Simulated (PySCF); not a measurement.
# IrCl₆ (-3): ligand-field states, part 2 of 3

PySCF 2.14.0. Atoms count from 0. Earlier steps stand in the parts before.

## 5. Ligand-field states: state-averaged CASSCF (bond length × 0.98) in water

What the job is given:

```
{"job": {"kind": "lf", "basis": {"metal": "x2c-TZVPall", "ligand": "x2c-SVPall"}, "nevpt": true, "solvent": "water", "reuse": true}, "charge": -3, "metal": "Ir", "open_shell": "d6"}
Ir     0.000000     0.000000     0.000000
Cl     0.000000     0.000000     2.342200
Cl     0.000000     0.000000    -2.342200
Cl     2.342200     0.000000     0.000000
Cl    -2.342200     0.000000     0.000000
Cl     0.000000     2.342200     0.000000
Cl    -0.000000    -2.342200     0.000000
```

Level: state-averaged CASSCF of the metal d shell, SC-NEVPT2 on the averaged canonical orbitals, state-interaction spin-orbit coupling.

The program printed:

```text
basis functions 189, electrons 182, active (6e, 5o)
start from the orbitals of the previous structure
stage 1: DIIS on the effective Fock matrix, level shift 0.30
cycle   1  E = -20590.6245816260  dE = -2.059e+04  max|g| = 4.014e+01
cycle   2  E = -20591.4634445101  dE = -8.389e-01  max|g| = 1.921e-01
cycle   3  E = -20591.4867267898  dE = -2.328e-02  max|g| = 3.720e-02
cycle   4  E = -20591.4892055573  dE = -2.479e-03  max|g| = 2.938e-02
cycle   5  E = -20591.4902145189  dE = -1.009e-03  max|g| = 1.403e-02
cycle   6  E = -20591.4904525273  dE = -2.380e-04  max|g| = 8.860e-03
cycle   7  E = -20591.4905443418  dE = -9.181e-05  max|g| = 5.292e-03
cycle   8  E = -20591.4905753421  dE = -3.100e-05  max|g| = 2.674e-03
cycle   9  E = -20591.4905840015  dE = -8.659e-06  max|g| = 1.347e-03
cycle  10  E = -20591.4905864840  dE = -2.482e-06  max|g| = 6.781e-04
cycle  11  E = -20591.4905870305  dE = -5.466e-07  max|g| = 3.362e-04
cycle  12  E = -20591.4905871390  dE = -1.085e-07  max|g| = 1.613e-04
cycle  13  E = -20591.4905871656  dE = -2.653e-08  max|g| = 7.467e-05
cycle  14  E = -20591.4905871748  dE = -9.186e-09  max|g| = 3.446e-05
cycle  15  E = -20591.4905871777  dE = -2.958e-09  max|g| = 1.920e-05
cycle  16  E = -20591.4905871786  dE = -8.731e-10  max|g| = 1.353e-05
cycle  17  E = -20591.4905871789  dE = -3.565e-10  max|g| = 9.372e-06
converged average energy = -20591.4905871789

 mult deg   label        CASSCF/cm-1   NEVPT2/cm-1
   1   1   1A1g                0.0           0.0
   3   3   3T1g            16756.3       23050.4
   3   3   3T2g            21209.4       26814.1
   1   3   1T1g            21720.1       27655.5
   1   3   1T2g            30064.9       34599.7
   5   3   5T2g            27044.4       39604.2
   3   3   3T1g            39432.7       50235.9
   3   3   3T2g            40077.4       50900.9
   3   3   3T2g            44441.5       53622.3
   3   3   3T1g            43272.8       53906.3
   3   2   3Eg             43388.3       54176.8
   1   3   1T2g            45798.0       56048.5
   1   2   1Eg             46505.9       56645.7
   1   1   1A1g            47552.0       57513.4
   1   3   1T2g            51870.3       60588.1
   1   3   1T1g            51804.7       60993.5
   1   1   1A2g            52399.4       61536.7
   3   3   3T1g            55412.8       62583.0
   3   1   3A2g            54572.5       64618.4
   5   2   5Eg             51232.6       67190.6
   1   2   1Eg             59628.9       67447.4
   1   3   1T2g            62825.1       70332.0
   1   2   1Eg             68672.4       78060.4
   3   2   3Eg             64051.9       78269.4
   3   3   3T1g            66599.4       80669.6
   3   3   3T2g            67264.7       81257.7
   3   1   3A1g            67943.7       81865.6
   1   1   1A1g            72787.7       82658.9
   3   2   3Eg             70324.6       83038.6
   3   1   3A2g            73715.9       84571.6
   1   3   1T2g            73519.0       85820.7
   1   1   1A2g            73233.2       86315.3
   1   3   1T1g            75412.5       87595.0
   1   2   1Eg             83045.7       89053.6
   1   1   1A1g            84209.2       90295.4
   3   3   3T2g            81807.7       92160.5
   3   3   3T1g            82295.3       92806.6
   1   3   1T1g            87870.0       97365.3
   1   3   1T2g            87669.7       98836.6
   3   3   3T1g            95776.4      110758.8
   1   2   1Eg            105321.3      119179.1
   1   3   1T2g           108929.3      119393.3
   1   1   1A1g           124362.6      131205.6

spin-orbit levels / cm-1
      0.00  x1  1A1g 0.90 3T1g 0.09
  20968.12  x2  3T1g 0.69 3T2g 0.24 5T2g 0.04
  21889.36  x3  3T1g 0.84 3T2g 0.05 1T2g 0.04
  22286.64  x3  3T1g 0.37 3T2g 0.36 1T1g 0.18
  26837.17  x1  3T1g 0.76 5T2g 0.10 1A1g 0.09
  27253.91  x3  3T1g 0.55 3T2g 0.26 1T1g 0.13
  28589.70  x2  3T2g 0.70 3T1g 0.26
  29850.87  x3  3T2g 0.87 3T1g 0.06 5T2g 0.04
  30974.97  x1  3T2g 0.96
  31011.34  x3  1T1g 0.64 3T2g 0.30
  35973.59  x3  1T2g 0.87 3T1g 0.04 3T2g 0.04
  38385.96  x3  5T2g 0.88 3A2g 0.04 3T2g 0.04
  41208.54  x3  5T2g 0.92 3T2g 0.04
  41262.10  x2  5T2g 0.91 3T2g 0.04
  43726.24  x3  5T2g 0.90 3T1g 0.04
  43849.20  x3  5T2g 0.86 3T1g 0.06 3T1g 0.04
  43987.50  x1  5T2g 0.81 3T1g 0.08 3T1g 0.07
  48365.11  x2  3T1g 0.48 3T2g 0.19 3T2g 0.16
  50657.33  x3  3T2g 0.60 3T1g 0.27
  50936.24  x1  3T1g 0.68 1A1g 0.14 3T1g 0.05
  51300.63  x3  3T1g 0.51 3T2g 0.36 3T2g 0.04
  51857.44  x1  3T2g 0.78 3T2g 0.19
  52133.57  x3  3T1g 0.59 3T2g 0.13 3T2g 0.11
  52564.66  x2  3T1g 0.41 3T2g 0.36 3T2g 0.16
  53208.36  x3  3T2g 0.34 3T1g 0.19 3T1g 0.17
  53839.28  x3  3T1g 0.27 1T2g 0.24 3T2g 0.23
```

Wall time 25 s (1 thread of Arm Neoverse V2, shared host); peak memory 0.62 GiB.

Warnings kept with the result: strongly covalent, metal-shell active space is small for this complex.

In short:

| quantity | value |
| --- | --- |
| spin-orbit constant ζ | 3550 cm⁻¹ |

Powder susceptibility:

| T (K) | χT (cm³ K/mol) | μ(eff) |
| --- | --- | --- |
| 2 | 0.000 | 0.03 |
| 20 | 0.001 | 0.10 |
| 100 | 0.006 | 0.22 |
| 300 | 0.019 | 0.39 |

## 6. Ligand-field states: state-averaged CASSCF (bond length × 1.02) in water

What the job is given:

```
{"job": {"kind": "lf", "basis": {"metal": "x2c-TZVPall", "ligand": "x2c-SVPall"}, "nevpt": true, "solvent": "water", "reuse": true}, "charge": -3, "metal": "Ir", "open_shell": "d6"}
Ir     0.000000     0.000000     0.000000
Cl     0.000000     0.000000     2.437800
Cl     0.000000     0.000000    -2.437800
Cl     2.437800     0.000000     0.000000
Cl    -2.437800     0.000000     0.000000
Cl     0.000000     2.437800     0.000000
Cl    -0.000000    -2.437800     0.000000
```

Method: state-averaged CASSCF of the metal d shell, SC-NEVPT2 on the averaged canonical orbitals, state-interaction spin-orbit coupling.

The program printed:

```text
basis functions 189, electrons 182, active (6e, 5o)
start from the orbitals of the previous structure
stage 1: DIIS on the effective Fock matrix, level shift 0.30
cycle   1  E = -20590.5851444529  dE = -2.059e+04  max|g| = 3.832e+01
cycle   2  E = -20591.5187373197  dE = -9.336e-01  max|g| = 1.989e-01
cycle   3  E = -20591.5493214949  dE = -3.058e-02  max|g| = 5.557e-02
cycle   4  E = -20591.5530688727  dE = -3.747e-03  max|g| = 3.081e-02
cycle   5  E = -20591.5545068839  dE = -1.438e-03  max|g| = 1.914e-02
cycle   6  E = -20591.5548768931  dE = -3.700e-04  max|g| = 1.170e-02
cycle   7  E = -20591.5550346677  dE = -1.578e-04  max|g| = 7.001e-03
cycle   8  E = -20591.5550873383  dE = -5.267e-05  max|g| = 3.597e-03
cycle   9  E = -20591.5551012041  dE = -1.387e-05  max|g| = 1.813e-03
cycle  10  E = -20591.5551061543  dE = -4.950e-06  max|g| = 9.074e-04
cycle  11  E = -20591.5551075357  dE = -1.381e-06  max|g| = 4.490e-04
cycle  12  E = -20591.5551077867  dE = -2.510e-07  max|g| = 2.162e-04
cycle  13  E = -20591.5551078480  dE = -6.128e-08  max|g| = 1.399e-04
cycle  14  E = -20591.5551078830  dE = -3.500e-08  max|g| = 1.041e-04
cycle  15  E = -20591.5551078997  dE = -1.677e-08  max|g| = 7.576e-05
cycle  16  E = -20591.5551079064  dE = -6.647e-09  max|g| = 6.012e-05
cycle  17  E = -20591.5551079098  dE = -3.442e-09  max|g| = 4.938e-05
cycle  18  E = -20591.5551079113  dE = -1.462e-09  max|g| = 4.394e-05
cycle  19  E = -20591.5551079125  dE = -1.226e-09  max|g| = 3.864e-05
cycle  20  E = -20591.5551079134  dE = -8.622e-10  max|g| = 3.336e-05
cycle  21  E = -20591.5551079141  dE = -7.058e-10  max|g| = 2.668e-05
cycle  22  E = -20591.5551079146  dE = -5.530e-10  max|g| = 2.615e-05
cycle  23  E = -20591.5551079149  dE = -2.874e-10  max|g| = 2.285e-05
cycle  24  E = -20591.5551079151  dE = -1.637e-10  max|g| = 1.901e-05
cycle  25  E = -20591.5551079153  dE = -2.146e-10  max|g| = 1.961e-05
cycle  26  E = -20591.5551079155  dE = -2.074e-10  max|g| = 1.817e-05
cycle  27  E = -20591.5551079157  dE = -1.710e-10  max|g| = 1.524e-05
cycle  28  E = -20591.5551079158  dE = -1.273e-10  max|g| = 1.335e-05
cycle  29  E = -20591.5551079159  dE = -6.912e-11  max|g| = 1.662e-05
cycle  30  E = -20591.5551079160  dE = -6.548e-11  max|g| = 1.635e-05
cycle  31  E = -20591.5551079161  dE = -1.164e-10  max|g| = 1.482e-05
cycle  32  E = -20591.5551079162  dE = -1.382e-10  max|g| = 1.317e-05
cycle  33  E = -20591.5551079163  dE = -1.237e-10  max|g| = 1.138e-05
cycle  34  E = -20591.5551079164  dE = -9.823e-11  max|g| = 9.320e-06
converged average energy = -20591.5551079164

 mult deg   label        CASSCF/cm-1   NEVPT2/cm-1
   1   1   1A1g                0.0           0.0
   3   3   3T1g            11923.7       18581.5
   3   3   3T2g            16219.2       22440.9
   1   3   1T1g            17201.1       23491.0
   5   3   5T2g            17237.0       30353.9
   1   3   1T2g            25386.3       30725.8
   3   3   3T1g            30093.2       41489.7
   3   3   3T2g            30888.4       42256.7
   3   3   3T2g            35405.4       45133.5
   3   3   3T1g            34025.0       45308.5
   3   2   3Eg             34210.0       45649.4
   1   3   1T2g            36972.4       47645.0
   1   2   1Eg             37471.5       48199.0
   1   1   1A1g            38556.2       49118.9
   1   3   1T2g            43163.8       52469.5
   1   3   1T1g            42629.5       52680.8
   1   1   1A2g            43265.6       53319.9
   5   2   5Eg             36872.8       53631.8
   3   3   3T1g            46069.7       54617.7
   3   1   3A2g            44623.1       56106.2
   1   2   1Eg             50540.3       59513.8
   1   3   1T2g            53177.6       62661.3
   3   2   3Eg             50350.1       65314.7
   3   3   3T1g            53129.8       67587.4
   3   3   3T2g            53700.8       68421.4
   1   2   1Eg             57379.3       68731.8
   3   1   3A1g            54319.5       69047.4
   3   2   3Eg             56906.0       70323.8
   3   1   3A2g            61695.2       72510.0
   1   1   1A1g            60695.4       72580.9
   1   3   1T2g            60920.3       72858.6
   1   1   1A2g            60110.1       73721.4
   1   3   1T1g            62439.2       75169.6
   1   2   1Eg             73090.4       78438.5
   3   3   3T2g            68884.3       79967.7
   1   1   1A1g            73845.8       80368.2
   3   3   3T1g            69064.4       80750.9
   1   3   1T1g            75186.9       85445.2
   1   3   1T2g            73789.3       86717.4
   3   3   3T1g            78571.5       93777.6
   1   2   1Eg             88179.2      102726.4
   1   3   1T2g            93427.3      103429.3
   1   1   1A1g           109201.0      115906.4

spin-orbit levels / cm-1
      0.00  x1  1A1g 0.86 3T1g 0.13
  16529.44  x2  3T1g 0.66 3T2g 0.23 5T2g 0.07
  17570.54  x3  3T1g 0.82 5T2g 0.06 3T2g 0.05
  17809.01  x3  3T2g 0.35 3T1g 0.35 1T1g 0.16
  22635.74  x1  3T1g 0.64 5T2g 0.17 1A1g 0.13
  23020.23  x3  3T1g 0.52 3T2g 0.26 1T1g 0.12
  24466.29  x2  3T2g 0.65 3T1g 0.28
  25499.45  x3  3T2g 0.74 5T2g 0.17 3T1g 0.05
  27102.03  x3  1T1g 0.63 3T2g 0.25 5T2g 0.07
  27130.99  x1  3T2g 0.94
  30047.91  x3  5T2g 0.75 3T2g 0.17 3A2g 0.04
  32190.23  x3  1T2g 0.82 3T2g 0.06 3T1g 0.04
  32820.70  x3  5T2g 0.85 3T2g 0.09
  32836.34  x2  5T2g 0.86 3T2g 0.07
  35260.27  x3  5T2g 0.87 3T1g 0.06
  35503.77  x3  5T2g 0.81 3T1g 0.10 3T1g 0.05
  35803.09  x1  5T2g 0.73 3T1g 0.13 3T1g 0.10
  39915.89  x2  3T1g 0.45 3T2g 0.19 3T2g 0.15
  42434.59  x3  3T2g 0.56 3T1g 0.31
  42471.70  x1  3T1g 0.65 1A1g 0.13 5Eg 0.09
  42940.91  x3  3T1g 0.50 3T2g 0.34 5Eg 0.04
  43818.76  x1  3T2g 0.66 3T2g 0.28 5Eg 0.05
  43990.05  x3  3T1g 0.50 3T2g 0.13 3T2g 0.12
  44255.69  x2  3T1g 0.41 3T2g 0.35 3T2g 0.15
  44946.33  x3  3T2g 0.35 3T1g 0.19 3T1g 0.13
  45426.52  x3  1T2g 0.24 3T1g 0.24 3T2g 0.20
```

It took 38 s on 1 thread of Arm Neoverse V2, shared host; peak memory 0.61 GiB.

Warnings kept with the result: strongly covalent, metal-shell active space is small for this complex.

Key values:

| quantity | value |
| --- | --- |
| spin-orbit constant ζ | 3620 cm⁻¹ |

Powder susceptibility:

| T (K) | χT (cm³ K/mol) | μ(eff) |
| --- | --- | --- |
| 2 | 0.000 | 0.04 |
| 20 | 0.002 | 0.12 |
| 100 | 0.009 | 0.27 |
| 300 | 0.027 | 0.46 |

## 7. Ligand-field states: state-averaged CASSCF (bond length × 1.05) in water

What the job is given:

```
{"job": {"kind": "lf", "basis": {"metal": "x2c-TZVPall", "ligand": "x2c-SVPall"}, "nevpt": true, "solvent": "water", "reuse": true}, "charge": -3, "metal": "Ir", "open_shell": "d6"}
Ir     0.000000     0.000000     0.000000
Cl     0.000000     0.000000     2.509500
Cl     0.000000     0.000000    -2.509500
Cl     2.509500     0.000000     0.000000
Cl    -2.509500     0.000000     0.000000
Cl     0.000000     2.509500     0.000000
Cl    -0.000000    -2.509500     0.000000
```

Method: state-averaged CASSCF of the metal d shell, SC-NEVPT2 on the averaged canonical orbitals, state-interaction spin-orbit coupling.

The program printed:

```text
basis functions 189, electrons 182, active (6e, 5o)
start from the orbitals of the previous structure
stage 1: DIIS on the effective Fock matrix, level shift 0.30
cycle   1  E = -20591.2166788961  dE = -2.059e+04  max|g| = 2.104e+01
cycle   2  E = -20591.5651453065  dE = -3.485e-01  max|g| = 1.387e-01
cycle   3  E = -20591.5785069849  dE = -1.336e-02  max|g| = 4.094e-02
cycle   4  E = -20591.5802619373  dE = -1.755e-03  max|g| = 2.232e-02
cycle   5  E = -20591.5810801015  dE = -8.182e-04  max|g| = 1.482e-02
cycle   6  E = -20591.5813161810  dE = -2.361e-04  max|g| = 8.568e-03
cycle   7  E = -20591.5813973170  dE = -8.114e-05  max|g| = 5.100e-03
cycle   8  E = -20591.5814453668  dE = -4.805e-05  max|g| = 2.922e-03
cycle   9  E = -20591.5814519663  dE = -6.600e-06  max|g| = 1.518e-03
cycle  10  E = -20591.5814545543  dE = -2.588e-06  max|g| = 7.708e-04
...
cycle  30  E = -20591.5814561744  dE =  2.493e-08  max|g| = 1.226e-04
cycle  31  E = -20591.5814561193  dE =  5.513e-08  max|g| = 2.096e-04
cycle  32  E = -20591.5814560101  dE =  1.093e-07  max|g| = 2.997e-04
cycle  33  E = -20591.5814557911  dE =  2.190e-07  max|g| = 3.571e-04
cycle  34  E = -20591.5814553399  dE =  4.512e-07  max|g| = 4.046e-04
cycle  35  E = -20591.5814544167  dE =  9.232e-07  max|g| = 6.472e-04
cycle  36  E = -20591.5814525238  dE =  1.893e-06  max|g| = 1.325e-03
stage 2: quasi-Newton rotations from the point of smallest gradient
cycle  38  E = -20591.5814562265  dE = -1.524e-08  max|g| = 5.562e-05
cycle  39  E = -20591.5814562305  dE = -3.969e-09  max|g| = 2.258e-05
cycle  40  E = -20591.5814562311  dE = -6.839e-10  max|g| = 4.254e-06
converged average energy = -20591.5814562311

 mult deg   label        CASSCF/cm-1   NEVPT2/cm-1
   1   1   1A1g                0.0           0.0
   3   3   3T1g             8967.1       15877.8
   3   3   3T2g            13107.7       19788.8
   1   3   1T1g            14443.2       20977.8
   5   3   5T2g            11271.6       24758.3
   1   3   1T2g            22388.2       28410.6
   3   3   3T1g            24397.5       36184.2
   3   3   3T2g            25287.6       37010.1
   3   3   3T2g            29909.4       39997.7
   3   3   3T1g            28353.5       40079.2
   3   2   3Eg             28598.9       40491.0
   1   3   1T2g            31631.4       42512.9
   1   2   1Eg             31955.6       43074.8
   1   1   1A1g            33060.6       44027.2
   5   2   5Eg             28120.1       45395.9
   1   3   1T2g            37836.0       47546.2
   1   3   1T1g            36952.0       47616.3
   1   1   1A2g            37615.9       48350.5
   3   3   3T1g            40102.7       50096.0
   3   1   3A2g            38226.9       50699.7
   1   2   1Eg             44773.0       54779.5
   3   2   3Eg             41994.6       57426.1
   1   3   1T2g            46854.4       58041.0
   3   3   3T1g            45072.7       59347.6
   3   3   3T2g            45440.3       60608.1
   3   1   3A1g            46000.3       61249.9
   1   2   1Eg             50265.2       62346.8
   3   2   3Eg             48721.8       62585.2
   1   3   1T2g            53622.4       64867.5
   3   1   3A2g            54672.9       65411.5
   1   1   1A1g            52968.1       65785.5
   1   1   1A2g            52172.2       66037.2
   1   3   1T1g            54568.0       67610.0
   3   3   3T2g            61040.7       72564.9
   1   2   1Eg             67327.6       72582.4
   3   3   3T1g            60823.5       73467.9
   1   1   1A1g            67547.7       74822.6
   1   3   1T1g            67465.2       78186.0
   1   3   1T2g            65035.9       79080.2
   3   3   3T1g            68379.3       83363.9
   1   2   1Eg             77819.2       92685.0
   1   3   1T2g            84355.4       93971.2
   1   1   1A1g           100250.7      106684.0

spin-orbit levels / cm-1
      0.00  x1  1A1g 0.83 3T1g 0.16
  13849.37  x2  3T1g 0.62 3T2g 0.23 5T2g 0.11
  14984.22  x3  3T1g 0.79 5T2g 0.08 3T2g 0.05
  15072.16  x3  3T2g 0.34 3T1g 0.33 1T1g 0.15
  20018.26  x1  3T1g 0.53 5T2g 0.24 1A1g 0.15
  20429.94  x3  3T1g 0.48 3T2g 0.26 5T2g 0.12
  21966.83  x2  3T2g 0.59 3T1g 0.30 5T2g 0.04
  22240.78  x3  5T2g 0.46 3T2g 0.44 3T1g 0.05
  24582.61  x3  1T1g 0.58 5T2g 0.19 3T2g 0.16
  24844.19  x1  3T2g 0.93 3T2g 0.04
  25811.55  x3  3T2g 0.47 5T2g 0.45 3A2g 0.04
  27977.98  x2  5T2g 0.80 3T2g 0.12
  28145.20  x3  5T2g 0.70 3T2g 0.18 1T1g 0.05
  29773.97  x3  1T2g 0.64 5T2g 0.22 3T2g 0.08
  30399.08  x3  5T2g 0.64 1T2g 0.13 3T1g 0.12
  30673.68  x3  5T2g 0.75 3T1g 0.15 3T1g 0.05
  31159.06  x1  5T2g 0.65 3T1g 0.18 3T1g 0.11
  34837.78  x2  3T1g 0.42 3T2g 0.18 3T2g 0.14
  37342.94  x1  3T1g 0.62 5Eg 0.13 1A1g 0.13
  37536.75  x3  3T2g 0.53 3T1g 0.34
  37899.90  x3  3T1g 0.49 3T2g 0.31 5Eg 0.07
  38992.19  x1  3T2g 0.53 3T2g 0.36 5Eg 0.09
  39126.97  x3  3T1g 0.39 3T2g 0.15 3T2g 0.11
  39227.87  x2  3T1g 0.40 3T2g 0.34 3T2g 0.13
  39945.02  x3  3T2g 0.37 3T1g 0.20 3Eg 0.11
  40333.13  x3  1T2g 0.25 3T1g 0.20 3T2g 0.15
```

It took 42 s on 1 thread of Arm Neoverse V2, shared host; peak memory 0.61 GiB.

Warnings kept with the result: strongly covalent, metal-shell active space is small for this complex.

From this job:

| quantity | value |
| --- | --- |
| spin-orbit constant ζ | 3660 cm⁻¹ |

Powder susceptibility:

| T (K) | χT (cm³ K/mol) | μ(eff) |
| --- | --- | --- |
| 2 | 0.000 | 0.04 |
| 20 | 0.002 | 0.14 |
| 100 | 0.011 | 0.30 |
| 300 | 0.034 | 0.53 |

[end of part 2 of 3]
